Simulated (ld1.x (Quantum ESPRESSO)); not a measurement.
# Cr: variants of one PAW potential, part 2 of 3

One potential is built and tested. Then one design choice at a time is changed, to learn what it costs or gains.

ld1.x (Quantum ESPRESSO) 7.5; first potential LDA (PZ), scalar-relativistic. Earlier steps stand in the parts before.

### 3 Transferability test

The input, Cr.test.in:

```
 &input
   title='Cr', zed=24., rel=1, dft='PZ', iswitch=2,
   config='[Ar] 3d5 4s0 4p0'
 /
 &test
   file_pseudo='Cr.UPF', nconf=10,
   configts(1)='3p6 3d5 4s0 4p0',
   configts(2)='3p6 3d5 4s1 4p0',
   configts(3)='3p6 3d4 4s0 4p0',
   configts(4)='3p6 3d3 4s0 4p0',
   configts(5)='3p6 3d4 4s2 4p0',
   configts(6)='3p5 3d5 4s1 4p0',
   configts(7)='3p6 3d2 4s0 4p0',
   configts(8)='3p6 3d4 4s1 4p0',
   configts(9)='3p6 3d5 4s0 4p0', lsdts(9)=1,
   configts(10)='3p6 3d5 4s1 4p0', lsdts(10)=1
 /
```

Run with:

```sh
$ ld1.x < Cr.test.in > Cr.test.out
```

Cr.test.out, the pseudopotential blocks, each with the warnings that came before it:

```text
     ---------------------- Testing the pseudopotential ----------------------

     Cr
     scalar relativistic calculation

     atomic number is 24.00   valence charge is 12.00
     dft =SLA  PZ   NOGX NOGC   lsd =0 sic =0 latt =0  beta=0.20 tr2=1.0E-14
     mesh =1183 r(mesh) =  99.18097 xmin = -7.00 dx = 0.01250

     n l     nl             e AE (Ry)        e PS (Ry)    De AE-PS (Ry)
     2 1     3P   1( 6.00)       -3.85563       -3.85563        0.00000
     3 2     3D   1( 5.00)       -0.74693       -0.74693        0.00000
     1 0     4S   1( 0.00)       -0.74880       -0.74880        0.00000
     3 1     4P   1( 0.00)       -0.44851       -0.44851       -0.00000

     eps = 2.1E-15  iter =  4

     Etot =   -2096.430209 Ry,   -1048.215105 Ha,  -28523.386080 eV
     Etotps =  -193.125708 Ry,     -96.562854 Ha,   -2627.609111 eV

     Ekin =     157.608797 Ry,      78.804399 Ha,    2144.376927 eV
     Encl =    -355.088794 Ry,    -177.544397 Ha,   -4831.229161 eV
     Ehrt =      97.125415 Ry,      48.562707 Ha,    1321.458589 eV
     Ecxc =     -92.771126 Ry,     -46.385563 Ha,   -1262.215465 eV
     (Ecc =      -2.329350 Ry,      -1.164675 Ha,     -31.692428 eV)

     ---------------------- End of pseudopotential test ----------------------

     ---------------------- Testing the pseudopotential ----------------------

     Cr
     scalar relativistic calculation

     atomic number is 24.00   valence charge is 12.00
     dft =SLA  PZ   NOGX NOGC   lsd =0 sic =0 latt =0  beta=0.20 tr2=1.0E-14
     mesh =1183 r(mesh) =  99.18097 xmin = -7.00 dx = 0.01250

     n l     nl             e AE (Ry)        e PS (Ry)    De AE-PS (Ry)
     2 1     3P   1( 6.00)       -3.33304       -3.33269       -0.00035
     3 2     3D   1( 5.00)       -0.23010       -0.23001       -0.00009
     1 0     4S   1( 1.00)       -0.30859       -0.30895        0.00036
     3 1     4P   1( 0.00)       -0.07955       -0.07947       -0.00007

     eps = 1.7E-15  iter = 14

     Etot =   -2096.955018 Ry,   -1048.477509 Ha,  -28530.526465 eV
     Etotps =  -193.650816 Ry,     -96.825408 Ha,   -2634.753576 eV
     dEtot_ae =      -0.524809 Ry
     dEtot_ps =      -0.525109 Ry,   Delta E=       0.000300 Ry

     Ekin =     158.195672 Ry,      79.097836 Ha,    2152.361764 eV
     Encl =    -361.956183 Ry,    -180.978092 Ha,   -4924.664753 eV
     Ehrt =     103.144976 Ry,      51.572488 Ha,    1403.358890 eV
     Ecxc =     -93.035281 Ry,     -46.517640 Ha,   -1265.809478 eV
     (Ecc =      -2.329350 Ry,      -1.164675 Ha,     -31.692428 eV)

     ---------------------- End of pseudopotential test ----------------------

     ---------------------- Testing the pseudopotential ----------------------

     Cr
     scalar relativistic calculation

     atomic number is 24.00   valence charge is 12.00
     dft =SLA  PZ   NOGX NOGC   lsd =0 sic =0 latt =0  beta=0.20 tr2=1.0E-14
     mesh =1183 r(mesh) =  99.18097 xmin = -7.00 dx = 0.01250

     n l     nl             e AE (Ry)        e PS (Ry)    De AE-PS (Ry)
     2 1     3P   1( 6.00)       -4.88315       -4.88723        0.00408
     3 2     3D   1( 4.00)       -1.70088       -1.70407        0.00319
     1 0     4S   1( 0.00)       -1.37919       -1.38066        0.00146
     3 1     4P   1( 0.00)       -0.98866       -0.98918        0.00051

     eps = 6.9E-15  iter = 12

     Etot =   -2095.229013 Ry,   -1047.614506 Ha,  -28507.042973 eV
     Etotps =  -191.923431 Ry,     -95.961716 Ha,   -2611.251308 eV
     dEtot_ae =       1.201196 Ry
     dEtot_ps =       1.202276 Ry,   Delta E=      -0.001080 Ry

     Ekin =     156.233963 Ry,      78.116982 Ha,    2125.671356 eV
     Encl =    -342.641752 Ry,    -171.320876 Ha,   -4661.878524 eV
     Ehrt =      86.421465 Ry,      43.210732 Ha,    1175.823929 eV
     Ecxc =     -91.937107 Ry,     -45.968554 Ha,   -1250.868069 eV
     (Ecc =      -2.329350 Ry,      -1.164675 Ha,     -31.692428 eV)

     ---------------------- End of pseudopotential test ----------------------

     ---------------------- Testing the pseudopotential ----------------------

     Cr
     scalar relativistic calculation

     atomic number is 24.00   valence charge is 12.00
     dft =SLA  PZ   NOGX NOGC   lsd =0 sic =0 latt =0  beta=0.20 tr2=1.0E-14
     mesh =1183 r(mesh) =  99.18097 xmin = -7.00 dx = 0.01250

     n l     nl             e AE (Ry)        e PS (Ry)    De AE-PS (Ry)
     2 1     3P   1( 6.00)       -6.15181       -6.16745        0.01565  !
     3 2     3D   1( 3.00)       -2.89523       -2.90889        0.01367  !
     1 0     4S   1( 0.00)       -2.12846       -2.14651        0.01805  !
     3 1     4P   1( 0.00)       -1.65555       -1.66439        0.00884  !

     eps = 5.0E-16  iter = 11

     Etot =   -2092.948657 Ry,   -1046.474329 Ha,  -28476.017156 eV
     Etotps =  -189.635359 Ry,     -94.817680 Ha,   -2580.120503 eV
     dEtot_ae =       3.481552 Ry
     dEtot_ps =       3.490348 Ry,   Delta E=      -0.008797 Ry

     Ekin =     153.336970 Ry,      76.668485 Ha,    2086.255758 eV
     Encl =    -326.435649 Ry,    -163.217824 Ha,   -4441.383260 eV
     Ehrt =      74.247445 Ry,      37.123723 Ha,    1010.187952 eV
     Ecxc =     -90.784126 Ry,     -45.392063 Ha,   -1235.180953 eV
     (Ecc =      -2.329350 Ry,      -1.164675 Ha,     -31.692428 eV)

     ---------------------- End of pseudopotential test ----------------------

     ---------------------- Testing the pseudopotential ----------------------

     Cr
     scalar relativistic calculation

     atomic number is 24.00   valence charge is 12.00
     dft =SLA  PZ   NOGX NOGC   lsd =0 sic =0 latt =0  beta=0.20 tr2=1.0E-14
     mesh =1183 r(mesh) =  99.18097 xmin = -7.00 dx = 0.01250

     n l     nl             e AE (Ry)        e PS (Ry)    De AE-PS (Ry)
     2 1     3P   1( 6.00)       -3.61405       -3.60831       -0.00575  !
     3 2     3D   1( 4.00)       -0.45724       -0.45388       -0.00336
     1 0     4S   1( 2.00)       -0.37333       -0.37455        0.00122
     3 1     4P   1( 0.00)       -0.11076       -0.11051       -0.00025

     eps = 4.9E-15  iter = 19

     Etot =   -2096.959256 Ry,   -1048.479628 Ha,  -28530.584135 eV
     Etotps =  -193.656859 Ry,     -96.828430 Ha,   -2634.835801 eV
     dEtot_ae =      -0.529047 Ry
     dEtot_ps =      -0.531152 Ry,   Delta E=       0.002105 Ry

     Ekin =     158.543872 Ry,      79.271936 Ha,    2157.099272 eV
     Encl =    -359.789446 Ry,    -179.894723 Ha,   -4895.184791 eV
     Ehrt =     100.305357 Ry,      50.152679 Ha,    1364.723908 eV
     Ecxc =     -92.716643 Ry,     -46.358321 Ha,   -1261.474191 eV
     (Ecc =      -2.329350 Ry,      -1.164675 Ha,     -31.692428 eV)

     ---------------------- End of pseudopotential test ----------------------

     ---------------------- Testing the pseudopotential ----------------------

     Cr
     scalar relativistic calculation

     atomic number is 24.00   valence charge is 12.00
     dft =SLA  PZ   NOGX NOGC   lsd =0 sic =0 latt =0  beta=0.20 tr2=1.0E-14
     mesh =1183 r(mesh) =  99.18097 xmin = -7.00 dx = 0.01250

     n l     nl             e AE (Ry)        e PS (Ry)    De AE-PS (Ry)
     2 1     3P   1( 5.00)       -4.29264       -4.28904       -0.00360
     3 2     3D   1( 5.00)       -1.10394       -1.10116       -0.00278
     1 0     4S   1( 1.00)       -0.87030       -0.87415        0.00385
     3 1     4P   1( 0.00)       -0.53671       -0.53775        0.00104

     eps = 8.2E-16  iter = 13

     Etot =   -2093.172110 Ry,   -1046.586055 Ha,  -28479.057385 eV
     Etotps =  -189.868002 Ry,     -94.934001 Ha,   -2583.285765 eV
     dEtot_ae =       3.258099 Ry
     dEtot_ps =       3.257706 Ry,   Delta E=       0.000393 Ry

     Ekin =     153.072504 Ry,      76.536252 Ha,    2082.657518 eV
     Encl =    -343.687260 Ry,    -171.843630 Ha,   -4676.103392 eV
     Ehrt =      92.753617 Ry,      46.376808 Ha,    1261.977244 eV
     Ecxc =     -92.006862 Ry,     -46.003431 Ha,   -1251.817135 eV
     (Ecc =      -2.329350 Ry,      -1.164675 Ha,     -31.692428 eV)

     ---------------------- End of pseudopotential test ----------------------

     BEWARE! Errors in PS-KS equations
     Warning: n=1, l=0 expected 0 nodes, found 3
     Warning: n=2, l=1 expected 0 nodes, found 1
     Warning: n=3, l=1 expected 1 nodes, found 3
     ---------------------- Testing the pseudopotential ----------------------

     Cr
     scalar relativistic calculation

     atomic number is 24.00   valence charge is 12.00
     dft =SLA  PZ   NOGX NOGC   lsd =0 sic =0 latt =0  beta=0.20 tr2=1.0E-14
     mesh =1183 r(mesh) =  99.18097 xmin = -7.00 dx = 0.01250

     n l     nl             e AE (Ry)        e PS (Ry)    De AE-PS (Ry)
     2 1     3P   1( 6.00)       -7.60076       -7.60076        0.00000
     3 2     3D   1( 2.00)       -4.28266       -4.42751        0.14485  !
     1 0     4S   1( 0.00)       -2.97744       -2.97744        0.00000
     3 1     4P   1( 0.00)       -2.43099       -2.43099        0.00000

     eps = 1.3E-17  iter =  4

     Etot =   -2089.374513 Ry,   -1044.687256 Ha,  -28427.388441 eV
     Etotps =  -126.761854 Ry,     -63.380927 Ha,   -1724.682883 eV
     dEtot_ae =       7.055696 Ry
     dEtot_ps =      66.363854 Ry,   Delta E=     -59.308157 Ry

     Ekin =     -54.459544 Ry,     -27.229772 Ha,    -740.959846 eV
     Encl =       0.000000 Ry,       0.000000 Ha,       0.000000 eV
     Ehrt =       0.000000 Ry,       0.000000 Ha,       0.000000 eV
     Ecxc =     -72.302310 Ry,     -36.151155 Ha,    -983.723038 eV
     (Ecc =      -2.329350 Ry,      -1.164675 Ha,     -31.692428 eV)

     ---------------------- End of pseudopotential test ----------------------

     ---------------------- Testing the pseudopotential ----------------------

     Cr
     scalar relativistic calculation

     atomic number is 24.00   valence charge is 12.00
     dft =SLA  PZ   NOGX NOGC   lsd =0 sic =0 latt =0  beta=0.20 tr2=1.0E-14
     mesh =1183 r(mesh) =  99.18097 xmin = -7.00 dx = 0.01250

     n l     nl             e AE (Ry)        e PS (Ry)    De AE-PS (Ry)
     2 1     3P   1( 6.00)       -4.20211       -4.20053       -0.00158
     3 2     3D   1( 4.00)       -1.03630       -1.03563       -0.00067
     1 0     4S   1( 1.00)       -0.85878       -0.86039        0.00161
     3 1     4P   1( 0.00)       -0.53074       -0.53097        0.00023

     eps = 8.8E-16  iter = 17

     Etot =   -2096.348518 Ry,   -1048.174259 Ha,  -28522.274608 eV
     Etotps =  -193.044604 Ry,     -96.522302 Ha,   -2626.505641 eV
     dEtot_ae =       0.081692 Ry
     dEtot_ps =       0.081104 Ry,   Delta E=       0.000588 Ry

     Ekin =     157.723745 Ry,      78.861873 Ha,    2145.940878 eV
     Encl =    -352.020724 Ry,    -176.010362 Ha,   -4789.485940 eV
     Ehrt =      93.589662 Ry,      46.794831 Ha,    1273.352216 eV
     Ecxc =     -92.337287 Ry,     -46.168644 Ha,   -1256.312795 eV
     (Ecc =      -2.329350 Ry,      -1.164675 Ha,     -31.692428 eV)

     ---------------------- End of pseudopotential test ----------------------

     ---------------------- Testing the pseudopotential ----------------------

     Cr
     scalar relativistic calculation

     atomic number is 24.00   valence charge is 12.00
     dft =SLA  PZ   NOGX NOGC   lsd =1 sic =0 latt =0  beta=0.20 tr2=1.0E-14
     mesh =1183 r(mesh) =  99.18097 xmin = -7.00 dx = 0.01250

     n l     nl             e AE (Ry)        e PS (Ry)    De AE-PS (Ry)
     2 1     3P   1( 3.00)       -3.92903       -3.92862       -0.00041
     3 2     3D   1( 5.00)       -0.81508       -0.81481       -0.00026
     1 0     4S   1( 0.00)       -0.78081       -0.78097        0.00017
     3 1     4P   1( 0.00)       -0.46685       -0.46699        0.00014
     2 1     3P   2( 3.00)       -3.62875       -3.62877        0.00002
     3 2     3D   2( 0.00)       -0.54911       -0.54920        0.00009
     1 0     4S   2( 0.00)       -0.64422       -0.64428        0.00005
     3 1     4P   2( 0.00)       -0.37645       -0.37650        0.00005

     eps = 7.6E-15  iter = 18

     Etot =   -2096.757680 Ry,   -1048.378840 Ha,  -28527.841550 eV
     Etotps =  -193.452702 Ry,     -96.726351 Ha,   -2632.058098 eV
     dEtot_ae =      -0.327471 Ry
     dEtot_ps =      -0.326995 Ry,   Delta E=      -0.000476 Ry

     Ekin =     158.090125 Ry,      79.045062 Ha,    2150.925726 eV
     Encl =    -356.113643 Ry,    -178.056822 Ha,   -4845.172946 eV
     Ehrt =      97.767460 Ry,      48.883730 Ha,    1330.194055 eV
     Ecxc =     -93.196644 Ry,     -46.598322 Ha,   -1268.004934 eV
     (Ecc =      -2.329350 Ry,      -1.164675 Ha,     -31.692428 eV)

     ---------------------- End of pseudopotential test ----------------------

     ---------------------- Testing the pseudopotential ----------------------

     Cr
     scalar relativistic calculation

     atomic number is 24.00   valence charge is 12.00
     dft =SLA  PZ   NOGX NOGC   lsd =1 sic =0 latt =0  beta=0.20 tr2=1.0E-14
     mesh =1183 r(mesh) =  99.18097 xmin = -7.00 dx = 0.01250

     n l     nl             e AE (Ry)        e PS (Ry)    De AE-PS (Ry)
     2 1     3P   1( 3.00)       -3.38889       -3.38802       -0.00087
     3 2     3D   1( 5.00)       -0.28428       -0.28390       -0.00039
     1 0     4S   1( 1.00)       -0.34128       -0.34199        0.00071
     3 1     4P   1( 0.00)       -0.09581       -0.09573       -0.00008
     2 1     3P   2( 3.00)       -3.09374       -3.09338       -0.00036
     3 2     3D   2( 0.00)       -0.01737       -0.01729       -0.00008
     1 0     4S   2( 0.00)       -0.17615       -0.17626        0.00012
     3 1     4P   2( 0.00)       -0.01194       -0.01191       -0.00003

     eps = 6.6E-15  iter = 15

     Etot =   -2097.316373 Ry,   -1048.658186 Ha,  -28535.442951 eV
     Etotps =  -194.011994 Ry,     -97.005997 Ha,   -2639.667654 eV
     dEtot_ae =      -0.886164 Ry
     dEtot_ps =      -0.886287 Ry,   Delta E=       0.000123 Ry

     Ekin =     158.752237 Ry,      79.376119 Ha,    2159.934221 eV
     Encl =    -363.226110 Ry,    -181.613055 Ha,   -4941.942991 eV
     Ehrt =     103.965551 Ry,      51.982776 Ha,    1414.523383 eV
     Ecxc =     -93.503672 Ry,     -46.751836 Ha,   -1272.182266 eV
     (Ecc =      -2.329350 Ry,      -1.164675 Ha,     -31.692428 eV)

     ---------------------- End of pseudopotential test ----------------------
```

1 test gave no usable energy difference (3p6 3d2 4s0 4p0).

Excitation and ionisation energies from 3p6 3d5 4s0 4p0, with the error of the potential. Spin-polarised rows fill open shells by Hund's rule and count from the unpolarised reference.

| valence configuration | charge | ΔE all-electron (eV) | error AE − PS (meV) |
| --- | --- | --- | --- |
| 3p6 3d5 4s1 4p0 | 0 | -7.140 | +4.1 |
| 3p6 3d4 4s0 4p0 | +2 | 16.343 | -15 |
| 3p6 3d3 4s0 4p0 | +3 | 47.369 | -120 |
| 3p6 3d4 4s2 4p0 | 0 | -7.198 | +29 |
| 3p5 3d5 4s1 4p0 | +1 | 44.329 | +5.3 |
| 3p6 3d4 4s1 4p0 | +1 | 1.111 | +8.0 |
| 3p6 3d5 4s0 4p0 (spin-polarised) | +1 | -4.455 | -6.5 |
| 3p6 3d5 4s1 4p0 (spin-polarised) | 0 | -12.057 | +1.7 |

### 4 Logarithmic derivatives

Taken from the files of the generation run. The phase is arctan(r·u′/u) with u = r·R, unwrapped, with energies in Ry. A pole is an energy at which the radial function vanishes at the test radius. The pseudo phase is shifted by a multiple of π to meet the all-electron one at the reference energy. Levels narrower than the energy grid can be missing from the poles. The last column is the largest difference on the grid between −1 and +1 Ry.

| channel | radius (bohr) | reference (Ry) | poles AE | poles PS | window around the reference with phases within 0.05 rad (Ry) | largest difference near zero (rad) |
| --- | --- | --- | --- | --- | --- | --- |
| s | 2.59 | -0.75 | -5.91, 1.55 | 1.54 | above -5.8 | 0.001 |
| p | 2.59 | -0.45 | -3.82, 2.50 | -3.82, 2.42 | below 4.1 | 0.003 |
| d | 2.59 | -0.75 | -0.52, 4.07 | -0.52, 4.08 | the whole range | 0.001 |

Phases (rad) along the scan:

```csv
E (Ry),p AE,p PS,d AE,d PS
-6.00,1.396,1.396,1.409,1.409
-5.48,1.384,1.384,1.401,1.401
-4.96,1.369,1.369,1.391,1.391
-4.44,1.344,1.344,1.380,1.380
-3.92,0.960,0.960,1.366,1.366
-3.40,-1.779,-1.779,1.349,1.349
-2.88,-1.820,-1.820,1.326,1.326
-2.36,-1.862,-1.862,1.292,1.292
-1.84,-1.920,-1.920,1.237,1.237
-1.32,-2.015,-2.015,1.099,1.099
-0.80,-2.208,-2.209,-0.633,-0.633
-0.28,-2.732,-2.732,-1.734,-1.734
0.24,-3.791,-3.794,-1.926,-1.926
0.76,-4.328,-4.332,-2.186,-2.186
1.28,-4.528,-4.532,-2.898,-2.900
1.80,-4.629,-4.635,-3.984,-3.986
2.32,-4.694,-4.702,-4.391,-4.391
2.84,-4.743,-4.756,-4.550,-4.550
3.36,-4.787,-4.808,-4.636,-4.636
3.88,-4.833,-4.869,-4.694,-4.694
4.40,-4.888,-4.964,-4.741,-4.741
4.92,-4.968,-5.171,-4.785,-4.784
```

### 5 Cutoff and ghost test in a Bessel basis

A separate test, outside the generator: the pseudo-atom's Hamiltonian at the reference potential is diagonalised in spherical Bessel functions j_l(qr) that vanish at 20 bohr, with q² up to the cutoff.

All-electron valence levels (Ry): 4s -0.7488, 3p -3.8556, 4p -0.4485, 3d -0.7469. The lowest levels of each channel (Ry) by cutoff; the last column sums, over occupied levels, occupation times the distance from the level at 400 Ry. A positive value at high cutoff is not a bound level.

```csv
cutoff (Ry),s #1,p #1,p #2,d #1,f #1,Σ f·Δε (mRy)
8,-0.7487,-3.4815,-0.3630,-0.2149,-0.0508,4905.5
12,-0.7487,-3.7518,-0.3851,-0.2196,-0.0508,3259.9
18,-0.7488,-3.8406,-0.3994,-0.2225,-0.0508,2712.7
25,-0.7488,-3.8545,-0.4134,-0.2345,-0.0508,2569.3
35,-0.7488,-3.8552,-0.4411,-0.5940,-0.0508,767.3
45,-0.7488,-3.8556,-0.4478,-0.7399,-0.0508,35.9
50,-0.7488,-3.8556,-0.4479,-0.7459,-0.0508,5.8
55,-0.7488,-3.8556,-0.4480,-0.7462,-0.0508,4.2
70,-0.7488,-3.8556,-0.4484,-0.7465,-0.0508,2.6
90,-0.7488,-3.8556,-0.4485,-0.7469,-0.0508,0.5
110,-0.7488,-3.8556,-0.4485,-0.7469,-0.0508,0.4
400,-0.7488,-3.8556,-0.4485,-0.7470,-0.0508,0.0
```

The sum stays within 10 mRy from 50 Ry and within 1 mRy from 90 Ry. The sum leaves out empty levels, which can need more. Ghost test: no level below the all-electron spectrum of its channel (s, p, d, f tested).

[end of part 2 of 3]

Run times: 7 timed runs behind this (1 unconverged or failed) lasted 0.1 to 4 s of wall time each (median 2.4 s), on one thread (processor not recorded).
